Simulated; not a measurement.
# NdAs: from a guess to a relaxed structure, part 2 of 3

Where does this trial cell of NdAs go when cell and atoms are let free?

DFT PBE, scalar-relativistic, plane waves, PAW; 4f electrons in the core of a trivalent norm-conserving potential.

## (3) Rough relaxation on the coarse mesh

input.yaml reads:

```yaml
crystal:
  lattice:
    - [3.7171245, 0.0, 0.0]
    - [-1.85856225, 3.21912424, 0.0]
    - [0.0, 0.0, 6.78911819]
  atoms:
    - { symbol: Nd, position: [0.0, 0.0, 0.5] }
    - { symbol: As, position: [0.0, 0.0, 0.0] }
basis:
  ecutwfc: 660
kpoints:
  mp_grid: { grid: [6, 6, 4] }
hamiltonian:
  xc: pbe
  pseudopotentials:
    kind: paw
    paw: { Nd: "pseudopotentials/pbe/nc/lanthanide_3plus/Nd.nc.paw" }
scf:
  occupations: { method: gaussian, width: 0.1 }
  lower_state_search: "off"
output:
  forces: true
  stress: true
  eigenvalues: true
relax:
  adjacent_minimum: "off"
  f_tol: 0.04
  max_steps: 70
  cell: { stress_tol: 0.4 }
```

Run with:

```
$ dft run input.yaml --threads 1 --pin off --max-ram 2560MiB --backend cpu --events-out ev --progress --plain --runs-dir out
```

Standard output:

```text
Warning: RAYON_NUM_THREADS=1 ignored (pool sized by the plan → 1); use --threads N
Nd: read from a norm-conserving record beside PAW files; such a site has no one-centre terms, and under a hybrid no exact exchange with its core (scaled_semilocal), whatever hamiltonian.pseudopotentials.frozen_core_exchange says
Engine: dft, aarch64-unknown-linux-gnu
Pseudopotentials: kind: paw
Pseudopotential: Nd, nc, valence charge 11, recommended cutoff 653.07327 eV (normal), <dir>
Pseudopotential: As, paw, valence charge 15, recommended cutoff 420 eV (normal), As.paw
Functional definition: PBE
  parameter kappa = 0.804
  parameter beta = 0.06672455060314922
  exchange = pbe_x(kappa = kappa, mu = beta*pi^2/3)
  correlation = pbe_c(beta = beta)
Crystal: 2 atoms, lattice volume = 81.238 Å³
Basis set: ecut = 660 eV, 3179 PW (Γ), exchange–correlation on 64×64×120 points (8 copies of the dense FFT grid, shifted against one another)
Bands: 17, of which v1, the nominal top of the filled ones, is band 13 counted from 1 (12 counted from 0)
Symmetry: 24 space group operations
Space group: P6/mmm (ITA 191), of the structure as read, at distance tolerance 4.3e-5 Å
k-points: 21 of 144
Non-local potential: Nd, projectors of the file, l = 0: 2, l = 1: 2, l = 2: 2, l = 3: 1
Non-local potential: As, projectors of the file, l = 0: 2, l = 1: 2, l = 2: 3, l = 3: 1
PAW form: soft (Blöchl's): semilocal exchange-correlation on the pseudo side does not see the compensation charge
PAW one-centre angular grid: As, 590 points (default); XC on 64 Gauss nodes
Initial density: superposition of atomic densities (chi_scale 0.1, normalization cell, long waves kept (reshape's long-wave potential 0.12 eV rms))
Initial wavefunctions: pseudopotential atomic-orbital guess
Functional: x = pbe(κ = 0.804, μ = 0.2195149727645171), c = pbe(β = 0.06672455060314922)
SCF iter   1: F=—  HF=-5901.880047 eV  |F-HF|=—  |Δ(HF+E_count)|=         —  Δρ=9.65e-2  dr2=5.92e1  ethr=3.10e-3  ⟨swp⟩=5.4  Hψ=1534  notcnv=0
preconditioner: auto → Kerker (q_TF=auto, 2.256 Å⁻¹)  [metal: Δε(μ)=0.054 eV  Ē_g=4.124 eV  σ=0.100 eV  W_gap=0.29  n_scr=22 (ndim 8)  ℏωp=11.7 eV  f_vac=0.000  D(μ)=2.76/eV (n_scr^D=22)]
SCF iter   2: F=—  HF=-5895.776840 eV  |F-HF|=—  |Δ(HF+E_count)|=    6.10e0  Δρ=3.18e-2  dr2=5.67e0  ethr=3.10e-3  ⟨swp⟩=3.1  Hψ=933  notcnv=0
SCF iter   3: F=—  HF=-5895.026614 eV  |F-HF|=—  |Δ(HF+E_count)|=   7.50e-1  Δρ=1.25e-2  dr2=1.55e-1  ethr=3.10e-3  ⟨swp⟩=2.8  Hψ=879  notcnv=0  defer=3
SCF iter   4: F=—  HF=-5894.996377 eV  |F-HF|=—  |Δ(HF+E_count)|=   3.02e-2  Δρ=5.85e-3  dr2=4.61e-2  ethr=5.95e-4  ⟨swp⟩=1.7  Hψ=550  notcnv=0  defer=3
SCF iter   5: F=—  HF=-5894.989757 eV  |F-HF|=—  |Δ(HF+E_count)|=   6.62e-3  Δρ=1.56e-3  dr2=6.78e-3  ethr=1.77e-4  ⟨swp⟩=2.0  Hψ=424  notcnv=0  defer=3
SCF iter   6: F=—  HF=-5894.989598 eV  |F-HF|=—  |Δ(HF+E_count)|=   1.58e-4  Δρ=6.22e-4  dr2=4.29e-4  ethr=2.61e-5  ⟨swp⟩=2.4  Hψ=550  notcnv=0  defer=3
SCF iter   7: F=—  HF=-5894.989556 eV  |F-HF|=—  |Δ(HF+E_count)|=   4.19e-5  Δρ=2.36e-4  dr2=6.30e-5  ethr=1.65e-6  ⟨swp⟩=2.0  Hψ=597  notcnv=0  defer=3
SCF iter   8: F=—  HF=-5894.989556 eV  |F-HF|=—  |Δ(HF+E_count)|=   9.63e-9  Δρ=5.45e-5  dr2=3.68e-6  ethr=2.42e-7  ⟨swp⟩=2.0  Hψ=533  notcnv=0  defer=3
SCF iter   9: F=—  HF=-5894.989557 eV  |F-HF|=—  |Δ(HF+E_count)|=   2.79e-7  Δρ=1.05e-5  dr2=1.61e-7  ethr=1.42e-8  ⟨swp⟩=2.1  Hψ=548  notcnv=0  defer=3
SCF iter  10: F=-5894.989557 eV  HF=-5894.989557 eV  |F-HF|=2.10e-9  |Δ(HF+E_count)|=   3.57e-8  Δρ=3.15e-6  dr2=1.47e-8  ethr=3.85e-10  ⟨swp⟩=6.7  Hψ=1824  notcnv=0
SCF 1 converged in 10 iterations: F = -5894.989557 eV  dr2 = 1.47e-8
relax step   1: F+E_penalty+E_count = -5894.98955658 eV  Δ(F+E_penalty+E_count) = +0.000e0 eV  max|allowed force component| = 3.049e-33 eV/Å  Δτ_max = 0.0000 Å  P = -7.254 GPa  Ω = 81.238 Å³  (10 SCF iters, dr2 threshold 1.00e-7 eV, accepted)
Crystal: 2 atoms, lattice volume = 74.941 Å³
Basis set: ecut = 660 eV, 2925 PW (Γ), exchange–correlation on 64×64×120 points (8 copies of the dense FFT grid, shifted against one another)
Initial density: handed on by an earlier stage of this run
Initial wavefunctions: those handed on with the density
iter 1 solved again at ethr=1.35e-3 eV; its pass at ethr=3.10e-3 eV (dr2=3.51e-1 eV) is discarded
SCF iter   1: F=—  HF=-5895.399137 eV  |F-HF|=—  |Δ(HF+E_count)|=         —  Δρ=8.44e-3  dr2=3.52e-1  ethr=1.35e-3  ⟨swp⟩=1.0  Hψ=2342  notcnv=0
preconditioner: auto → Resta (q_TF=auto, 2.287 Å⁻¹)  ε∞=6.9  [insulator: Δε(μ)=0.150 eV  Ē_g=5.006 eV  σ=0.100 eV  W_gap=0.56  n_scr=22 (ndim 8)  ℏωp=12.1 eV  f_vac=0.000  D(μ)=2.92/eV (n_scr^D=22)  ε∞_Penn≈6.9]
SCF iter   2: F=—  HF=-5895.353349 eV  |F-HF|=—  |Δ(HF+E_count)|=   4.58e-2  Δρ=1.99e-3  dr2=4.35e-3  ethr=1.35e-3  ⟨swp⟩=2.1  Hψ=462  notcnv=0
preconditioner: auto → Kerker (q_TF=auto, 2.287 Å⁻¹)  [metal: Δε(μ)=0.057 eV  Ē_g=5.065 eV  σ=0.100 eV  W_gap=0.30  n_scr=22 (ndim 8)  ℏωp=12.1 eV  f_vac=0.000  D(μ)=2.79/eV (n_scr^D=22)]
SCF iter   3: F=—  HF=-5895.351731 eV  |F-HF|=—  |Δ(HF+E_count)|=   1.62e-3  Δρ=1.29e-3  dr2=2.22e-3  ethr=1.67e-5  ⟨swp⟩=2.0  Hψ=676  notcnv=0
SCF iter   4: F=—  HF=-5895.351217 eV  |F-HF|=—  |Δ(HF+E_count)|=   5.15e-4  Δρ=5.60e-4  dr2=4.61e-4  ethr=8.53e-6  ⟨swp⟩=1.0  Hψ=356  notcnv=0
SCF iter   5: F=—  HF=-5895.351097 eV  |F-HF|=—  |Δ(HF+E_count)|=   1.19e-4  Δρ=1.75e-4  dr2=2.21e-5  ethr=1.77e-6  ⟨swp⟩=2.9  Hψ=619  notcnv=0
SCF iter   6: F=—  HF=-5895.351110 eV  |F-HF|=—  |Δ(HF+E_count)|=   1.27e-5  Δρ=3.39e-5  dr2=1.01e-6  ethr=8.50e-8  ⟨swp⟩=2.9  Hψ=638  notcnv=0
SCF iter   7: F=-5895.351110 eV  HF=-5895.351110 eV  |F-HF|=2.64e-8  |Δ(HF+E_count)|=   7.37e-8  Δρ=6.79e-6  dr2=3.25e-8  ethr=7.69e-10  ⟨swp⟩=7.0  Hψ=1786  notcnv=0
SCF 2 converged in 7 iterations: F = -5895.351110 eV  dr2 = 3.25e-8
relax step   2: F+E_penalty+E_count = -5895.35111027 eV  Δ(F+E_penalty+E_count) = -3.616e-1 eV  max|allowed force component| = 2.927e-32 eV/Å  Δτ_max = 0.0000 Å  P = -6.202 GPa  Ω = 74.941 Å³  energy of the carried Pulay correction = +8.148e-5 eV  (7 SCF iters, dr2 threshold 2.00e-7 eV, accepted)
Crystal: 2 atoms, lattice volume = 69.073 Å³
Basis set: ecut = 660 eV, 2635 PW (Γ), exchange–correlation on 64×64×120 points (8 copies of the dense FFT grid, shifted against one another)
iter 1 solved again at ethr=8.89e-4 eV; its pass at ethr=3.10e-3 eV (dr2=2.31e-1 eV) is discarded
SCF iter   1: F=—  HF=-5895.656903 eV  |F-HF|=—  |Δ(HF+E_count)|=         —  Δρ=7.80e-3  dr2=2.33e-1  ethr=8.89e-4  ⟨swp⟩=1.3  Hψ=2374  notcnv=0
preconditioner: auto → Kerker (q_TF=auto, 2.318 Å⁻¹)  [metal: Δε(μ)=0.050 eV  Ē_g=5.222 eV  σ=0.100 eV  W_gap=0.28  n_scr=22 (ndim 8)  ℏωp=12.6 eV  f_vac=0.000  D(μ)=3.17/eV (n_scr^D=34)]
SCF iter   2: F=—  HF=-5895.628211 eV  |F-HF|=—  |Δ(HF+E_count)|=   2.87e-2  Δρ=3.41e-3  dr2=3.96e-2  ethr=8.89e-4  ⟨swp⟩=1.2  Hψ=361  notcnv=0
preconditioner: auto → Resta (q_TF=auto, 2.318 Å⁻¹)  ε∞=6.7  [insulator: Δε(μ)=0.111 eV  Ē_g=5.273 eV  σ=0.100 eV  W_gap=0.53  n_scr=22 (ndim 8)  ℏωp=12.6 eV  f_vac=0.000  D(μ)=3.05/eV (n_scr^D=22)  ε∞_Penn≈6.7]
SCF iter   3: F=—  HF=-5895.621241 eV  |F-HF|=—  |Δ(HF+E_count)|=   6.97e-3  Δρ=1.20e-3  dr2=1.63e-3  ethr=1.52e-4  ⟨swp⟩=2.3  Hψ=493  notcnv=0
SCF iter   4: F=—  HF=-5895.620858 eV  |F-HF|=—  |Δ(HF+E_count)|=   3.83e-4  Δρ=5.45e-4  dr2=3.21e-4  ethr=6.28e-6  ⟨swp⟩=2.0  Hψ=565  notcnv=0
SCF iter   5: F=—  HF=-5895.620817 eV  |F-HF|=—  |Δ(HF+E_count)|=   4.11e-5  Δρ=1.48e-4  dr2=1.84e-5  ethr=1.24e-6  ⟨swp⟩=3.0  Hψ=631  notcnv=0
SCF iter   6: F=—  HF=-5895.620828 eV  |F-HF|=—  |Δ(HF+E_count)|=   1.13e-5  Δρ=3.77e-5  dr2=2.15e-6  ethr=7.06e-8  ⟨swp⟩=2.0  Hψ=441  notcnv=0
SCF iter   7: F=-5895.620828 eV  HF=-5895.620828 eV  |F-HF|=7.13e-9  |Δ(HF+E_count)|=   3.94e-8  Δρ=7.28e-6  dr2=4.74e-8  ethr=7.69e-10  ⟨swp⟩=4.7  Hψ=1649  notcnv=0
SCF 3 converged in 7 iterations: F = -5895.620828 eV  dr2 = 4.74e-8
relax step   3: F+E_penalty+E_count = -5895.62082808 eV  Δ(F+E_penalty+E_count) = -2.697e-1 eV  max|allowed force component| = 2.863e-29 eV/Å  Δτ_max = 0.0000 Å  P = -4.346 GPa  Ω = 69.073 Å³  energy of the carried Pulay correction = +1.635e-4 eV  (7 SCF iters, dr2 threshold 2.00e-7 eV, accepted)
Crystal: 2 atoms, lattice volume = 62.493 Å³
Basis set: ecut = 660 eV, 2407 PW (Γ), exchange–correlation on 64×64×120 points (8 copies of the dense FFT grid, shifted against one another)
iter 1 solved again at ethr=1.46e-3 eV; its pass at ethr=3.10e-3 eV (dr2=3.79e-1 eV) is discarded
SCF iter   1: F=—  HF=-5895.794588 eV  |F-HF|=—  |Δ(HF+E_count)|=         —  Δρ=1.04e-2  dr2=3.80e-1  ethr=1.46e-3  ⟨swp⟩=1.2  Hψ=2413  notcnv=0
preconditioner: auto → Kerker (q_TF=auto, 2.357 Å⁻¹)  [metal: Δε(μ)=0.085 eV  Ē_g=5.495 eV  σ=0.100 eV  W_gap=0.45  n_scr=22 (ndim 8)  ℏωp=13.3 eV  f_vac=0.000  D(μ)=3.54/eV (n_scr^D=34)]
SCF iter   2: F=—  HF=-5895.747242 eV  |F-HF|=—  |Δ(HF+E_count)|=   4.73e-2  Δρ=4.43e-3  dr2=7.08e-2  ethr=1.46e-3  ⟨swp⟩=1.7  Hψ=381  notcnv=0
SCF iter   3: F=—  HF=-5895.735221 eV  |F-HF|=—  |Δ(HF+E_count)|=   1.20e-2  Δρ=1.57e-3  dr2=4.46e-3  ethr=2.72e-4  ⟨swp⟩=1.8  Hψ=431  notcnv=0
SCF iter   4: F=—  HF=-5895.734558 eV  |F-HF|=—  |Δ(HF+E_count)|=   6.62e-4  Δρ=8.63e-4  dr2=7.01e-4  ethr=1.71e-5  ⟨swp⟩=2.4  Hψ=596  notcnv=0
SCF iter   5: F=—  HF=-5895.734457 eV  |F-HF|=—  |Δ(HF+E_count)|=   1.01e-4  Δρ=2.24e-4  dr2=2.90e-5  ethr=2.70e-6  ⟨swp⟩=2.0  Hψ=425  notcnv=0
SCF iter   6: F=—  HF=-5895.734464 eV  |F-HF|=—  |Δ(HF+E_count)|=   6.98e-6  Δρ=5.33e-5  dr2=2.51e-6  ethr=1.12e-7  ⟨swp⟩=2.6  Hψ=571  notcnv=0
SCF iter   7: F=-5895.734464 eV  HF=-5895.734464 eV  |F-HF|=1.73e-8  |Δ(HF+E_count)|=   1.45e-7  Δρ=7.77e-6  dr2=3.42e-8  ethr=7.69e-10  ⟨swp⟩=4.4  Hψ=1814  notcnv=0
SCF 4 converged in 7 iterations: F = -5895.734464 eV  dr2 = 3.42e-8
relax step   4: F+E_penalty+E_count = -5895.73446430 eV  Δ(F+E_penalty+E_count) = -1.136e-1 eV  max|allowed force component| = 2.810e-29 eV/Å  Δτ_max = 0.0000 Å  P = -0.562 GPa  Ω = 62.493 Å³  energy of the carried Pulay correction = +2.623e-4 eV  (7 SCF iters, dr2 threshold 2.00e-7 eV, accepted)
Crystal: 2 atoms, lattice volume = 58.967 Å³
Basis set: ecut = 660 eV, 2275 PW (Γ), exchange–correlation on 64×64×120 points (8 copies of the dense FFT grid, shifted against one another)
iter 1 solved again at ethr=1.75e-3 eV; its pass at ethr=3.10e-3 eV (dr2=4.56e-1 eV) is discarded
SCF iter   1: F=—  HF=-5895.821894 eV  |F-HF|=—  |Δ(HF+E_count)|=         —  Δρ=1.14e-2  dr2=4.58e-1  ethr=1.75e-3  ⟨swp⟩=1.0  Hψ=2261  notcnv=0
preconditioner: auto → Kerker (q_TF=auto, 2.380 Å⁻¹)  [metal: Δε(μ)=0.042 eV  Ē_g=5.677 eV  σ=0.100 eV  W_gap=0.23  n_scr=10 (ndim 8)  ℏωp=13.7 eV  f_vac=0.000  D(μ)=3.81/eV (n_scr^D=36)]
SCF iter   2: F=—  HF=-5895.770080 eV  |F-HF|=—  |Δ(HF+E_count)|=   5.18e-2  Δρ=4.31e-3  dr2=6.86e-2  ethr=1.75e-3  ⟨swp⟩=1.1  Hψ=360  notcnv=0
SCF iter   3: F=—  HF=-5895.759939 eV  |F-HF|=—  |Δ(HF+E_count)|=   1.01e-2  Δρ=1.51e-3  dr2=2.82e-3  ethr=2.64e-4  ⟨swp⟩=1.4  Hψ=426  notcnv=0
SCF iter   4: F=—  HF=-5895.759341 eV  |F-HF|=—  |Δ(HF+E_count)|=   5.98e-4  Δρ=8.87e-4  dr2=5.83e-4  ethr=1.08e-5  ⟨swp⟩=2.3  Hψ=625  notcnv=0
SCF iter   5: F=—  HF=-5895.759217 eV  |F-HF|=—  |Δ(HF+E_count)|=   1.24e-4  Δρ=2.11e-4  dr2=4.87e-5  ethr=2.24e-6  ⟨swp⟩=2.0  Hψ=438  notcnv=0
SCF iter   6: F=—  HF=-5895.759217 eV  |F-HF|=—  |Δ(HF+E_count)|=   5.19e-7  Δρ=8.13e-5  dr2=9.02e-6  ethr=1.87e-7  ⟨swp⟩=2.8  Hψ=551  notcnv=0
SCF iter   7: F=—  HF=-5895.759216 eV  |F-HF|=—  |Δ(HF+E_count)|=   1.17e-6  Δρ=1.43e-5  dr2=2.27e-7  ethr=3.47e-8  ⟨swp⟩=2.1  Hψ=428  notcnv=0
SCF iter   8: F=-5895.759216 eV  HF=-5895.759216 eV  |F-HF|=1.51e-9  |Δ(HF+E_count)|=   1.13e-8  Δρ=2.14e-6  dr2=2.49e-9  ethr=7.69e-10  ⟨swp⟩=6.1  Hψ=1639  notcnv=0
SCF 5 converged in 8 iterations: F = -5895.759216 eV  dr2 = 2.49e-9
relax step   5: F+E_penalty+E_count = -5895.75921631 eV  Δ(F+E_penalty+E_count) = -2.475e-2 eV  max|allowed force component| = 4.532e-32 eV/Å  Δτ_max = 0.0000 Å  P = +0.116 GPa  Ω = 58.967 Å³  energy of the carried Pulay correction = +3.152e-4 eV  (8 SCF iters, dr2 threshold 2.00e-7 eV, accepted)
Crystal: 2 atoms, lattice volume = 59.565 Å³
Basis set: ecut = 660 eV, 2287 PW (Γ), exchange–correlation on 64×64×120 points (8 copies of the dense FFT grid, shifted against one another)
iter 1 solved again at ethr=5.51e-5 eV; its pass at ethr=3.10e-3 eV (dr2=1.43e-2 eV) is discarded
SCF iter   1: F=—  HF=-5895.762896 eV  |F-HF|=—  |Δ(HF+E_count)|=         —  Δρ=2.03e-3  dr2=1.42e-2  ethr=5.51e-5  ⟨swp⟩=1.7  Hψ=2089  notcnv=0
preconditioner: auto → Kerker (q_TF=auto, 2.376 Å⁻¹)  [metal: Δε(μ)=0.040 eV  Ē_g=5.821 eV  σ=0.100 eV  W_gap=0.22  n_scr=22 (ndim 8)  ℏωp=13.6 eV  f_vac=0.000  D(μ)=2.03/eV (n_scr^D=22)]
SCF iter   2: F=—  HF=-5895.761192 eV  |F-HF|=—  |Δ(HF+E_count)|=   1.70e-3  Δρ=8.01e-4  dr2=2.47e-3  ethr=5.48e-5  ⟨swp⟩=1.0  Hψ=357  notcnv=0
SCF iter   3: F=—  HF=-5895.760813 eV  |F-HF|=—  |Δ(HF+E_count)|=   3.79e-4  Δρ=2.72e-4  dr2=1.03e-4  ethr=9.51e-6  ⟨swp⟩=1.5  Hψ=406  notcnv=0
SCF iter   4: F=—  HF=-5895.760795 eV  |F-HF|=—  |Δ(HF+E_count)|=   1.82e-5  Δρ=1.62e-4  dr2=2.03e-5  ethr=3.97e-7  ⟨swp⟩=2.3  Hψ=567  notcnv=0
SCF iter   5: F=—  HF=-5895.760790 eV  |F-HF|=—  |Δ(HF+E_count)|=   4.42e-6  Δρ=3.71e-5  dr2=1.90e-6  ethr=7.82e-8  ⟨swp⟩=2.0  Hψ=431  notcnv=0
SCF iter   6: F=—  HF=-5895.760790 eV  |F-HF|=—  |Δ(HF+E_count)|=   1.15e-7  Δρ=1.22e-5  dr2=2.16e-7  ethr=7.29e-9  ⟨swp⟩=2.6  Hψ=566  notcnv=0
SCF iter   7: F=-5895.760790 eV  HF=-5895.760790 eV  |F-HF|=2.56e-9  |Δ(HF+E_count)|=   2.06e-8  Δρ=2.39e-6  dr2=6.18e-9  ethr=7.69e-10  ⟨swp⟩=4.7  Hψ=1272  notcnv=0
the search or the solves at the SCF's close seem to have found levels that the self-consistency loop had missed (the run counts 1). By its estimate they hold under 1e-12 electrons; where the run keeps them, the occupations were computed again with them
SCF 6 converged in 7 iterations: F = -5895.760790 eV  dr2 = 6.18e-9
relax step   6: F+E_penalty+E_count = -5895.76079032 eV  Δ(F+E_penalty+E_count) = -1.574e-3 eV  max|allowed force component| = 1.438e-32 eV/Å  Δτ_max = 0.0000 Å  P = +0.013 GPa  Ω = 59.565 Å³  energy of the carried Pulay correction = +3.060e-4 eV  (7 SCF iters, dr2 threshold 2.00e-7 eV, accepted)
Basis set: ecut = 660 eV, 2287 PW (Γ), exchange–correlation on 60×60×100 points (8 copies of the dense FFT grid, shifted against one another)
Initial wavefunctions: pseudopotential atomic-orbital guess (no wavefunctions were taken with the density)
iter 1 solved again at ethr=5.32e-8 eV; its pass at ethr=3.10e-3 eV (dr2=1.38e-5 eV) is discarded
SCF iter   1: F=—  HF=-5895.760333 eV  |F-HF|=—  |Δ(HF+E_count)|=         —  Δρ=1.02e-4  dr2=3.12e-7  ethr=5.32e-8  ⟨swp⟩=4.3  Hψ=2756  notcnv=0
preconditioner: auto → Kerker (q_TF=auto, 2.376 Å⁻¹)  [metal: Δε(μ)=0.098 eV  Ē_g=5.798 eV  σ=0.100 eV  W_gap=0.49  n_scr=22 (ndim 8)  ℏωp=13.6 eV  f_vac=0.000  D(μ)=2.20/eV (n_scr^D=22)]
SCF iter   2: F=—  HF=-5895.760337 eV  |F-HF|=—  |Δ(HF+E_count)|=   4.04e-6  Δρ=5.29e-5  dr2=8.37e-8  ethr=1.20e-9  ⟨swp⟩=2.2  Hψ=590  notcnv=0
SCF iter   3: F=-5895.760337 eV  HF=-5895.760337 eV  |F-HF|=9.24e-10  |Δ(HF+E_count)|=   8.51e-7  Δρ=1.03e-6  dr2=6.31e-10  ethr=4.92e-12  ⟨swp⟩=4.9  Hψ=2083  notcnv=0
SCF 7 converged in 3 iterations: F = -5895.760337 eV  dr2 = 6.31e-10
relax step   7: F+E_penalty+E_count = -5895.76033749 eV  Δ(F+E_penalty+E_count) = +4.528e-4 eV  max|allowed force component| = 3.287e-32 eV/Å  Δτ_max = 0.0000 Å  P = +0.013 GPa  Ω = 59.565 Å³  stress off target by 2.24e-1 GPa  SCF on the basis re-selected at this cell (its energy is not comparable with the rows above)  (3 SCF iters)
basis re-selected at this cell: Δ(F+E_penalty+E_count) = +4.528e-4 eV, ΔP = -0.001 GPa vs the last step (what re-selecting the basis moved, of the pressure what is left beyond the Pulay correction that the steps carried, after the strain that the cell walked since its last selection, with what the two solves' SCF thresholds leave and, on support functions, any second-order correction that the steps lacked; it is no measure of the basis error at this ecutwfc). The dense FFT grid was sized anew with the basis: this SCF ran on 30×30×50 points, the steps before it on 32×32×60, so part of this shift can come from that change (see relax.cell in the input reference). This SCF's stress stands 2.24e-1 GPa from its target on what of the cell is left free (relax.cell.stress_tol is 4.00e-1 GPa) and its largest allowed force component is 3.29e-32 eV/Å (relax.f_tol is 4.00e-2 eV/Å): within both
SCF converged after 3 iterations
Free energy (F): -5895.760337 eV
Harris-Foulkes:  -5895.760337 eV  (|F-HF|=9.24e-10)
Internal energy: -5895.749345 eV  (E = F + TS)
E sigma→0 (E₀):  -5895.754841 eV
Entropy (-TS):   -0.010993 eV (-5.496 meV/atom)
Fermi energy:    9.731378 eV
--- Per-component energies (eV) ---
  E_band       = -324.902927
  E_kinetic    = 343.096464
  E_local      = -2361.296503  (includes V_loc(G=0)·N_el)
  E_nonlocal   = -618.689994
  E_hartree    = 1168.348593
  E_xc         = -332.978955
  E_vxc        = -258.065509  (∫ρ·V_xc dr)
  E_paw        = -1834.313187  (= ΣΔE_a)
  E_vpaw       = 233.354254  (= ΣTr[D̂ρ^β])
  E_aug_tail   = -0.000004  (compensation charges beyond the density's cutoff)
  E_ewald      = -2259.915758
  E_smearing   = -0.010993  (= −TS)
  E_closure    = 0.000000  (closes the sum)
  Σ components = -5895.760337   (vs F -5895.760337, Δ=0.00e0)
--- Forces (eV/Å), atoms counted from 1 ---
  atom   1  Nd    -0.00000000    -0.00000000     0.00000000
  atom   2  As     0.00000000    -0.00000000     0.00000000
  max |Σ_I F_I| component: 1.64e-31 eV/Å
--- Stress (GPa, compression-positive) ---
        0.130835       0.000000      -0.000000
        0.000000       0.130835       0.000000
       -0.000000       0.000000      -0.223981
  P = ⅓ Tr σ = 0.0126 GPa (0.126 kbar)
--- Band table (eV; the first three rows and the last of 21) ---
  k-point 0: bands = ["-28.2985", "-26.0141", "-26.0141", "-25.8662", "-25.8662", "-25.8297", "-9.5067", "-8.7244", "-8.7244", "-1.7496", "7.3562", "7.5417", "11.5132", "11.5132", "12.4148", "12.4148", "12.5661"]
  k-point 1: bands = ["-28.2976", "-26.0141", "-26.0141", "-25.8662", "-25.8662", "-25.8309", "-9.5285", "-8.7241", "-8.7241", "-1.5389", "6.2628", "7.7212", "11.5207", "11.5207", "12.0889", "12.0889", "13.6749"]
  k-point 2: bands = ["-28.2968", "-26.0141", "-26.0141", "-25.8662", "-25.8662", "-25.8321", "-9.5498", "-8.7238", "-8.7238", "-1.3061", "5.4860", "7.7541", "11.5282", "11.5282", "11.8578", "11.8578", "14.2325"]
  k-point 20: bands = ["-28.0921", "-26.0100", "-26.0100", "-25.8683", "-25.8683", "-25.8277", "-9.7266", "-9.7266", "-9.2580", "0.6351", "6.9322", "6.9322", "7.6485", "10.7630", "10.7630", "12.1479", "12.1479"]
--- Relaxed structure (6 steps of the walk, 6 accepted, 1 SCFs on fresh bases) ---
  F+E_penalty+E_count = -5895.76033749 eV   max|allowed force component| = 3.287e-32 eV/Å   (the final SCF, on the basis selected at the relaxed cell)
  cell:  # Å, volume = 59.5654 Å³
    - [3.4276528859186026, -3.2199768595908574e-35, 2.2039424890745933e-34]
    - [-1.7138264429593013, 2.968434474560554, -1.284109464515171e-17]
    - [4.0253766201006015e-34, -2.708180941573904e-17, 5.854234234599278]
  atoms:
    - { symbol: Nd, position: [0.0, 0.0, 0.49999999999999983] }
    - { symbol: As, position: [-1.266263569457364e-35, 8.773569705189943e-36, 4.636507688359277e-69] }
```

It took 26 s on 1 thread of Arm Neoverse V1, shared host; peak memory 0.36 GiB.

Relaxation path:

```
step  E - E(step 1) (eV/cell)  largest force component (eV/Å)  pressure (GPa)  volume (Å³)
   1                   0.0000                          0.0000           -7.25        81.24
   2                  -0.3616                          0.0000           -6.20        74.94
   3                  -0.6313                          0.0000           -4.35        69.07
   4                  -0.7449                          0.0000           -0.56        62.49
   5                  -0.7697                          0.0000            0.12        58.97
   6                  -0.7712                          0.0000            0.01        59.57
   7                  -0.7708                          0.0000            0.01        59.57
```

Step 1 is the start. Step 7 repeats the geometry before it on a plane-wave basis chosen anew for that cell, so its energy need not be comparable with the rows above.

|  | before | after | change |
| --- | --- | --- | --- |
| a (Å) | 3.717 | 3.428 | -7.8 % |
| b (Å) | 3.717 | 3.428 | -7.8 % |
| c (Å) | 6.789 | 5.854 | -13.8 % |
| volume (Å³/atom) | 40.62 | 29.78 | -26.7 % |
| shortest distance (Å) | 3.395 | 2.927 | -13.8 % |
| space group (0.01 Å) | P6/mmm | P6/mmm | same |

Forces and stress were held to the start's 24 operations: a distortion of lower symmetry was not tested.

(Continued in part 3 of 3.)
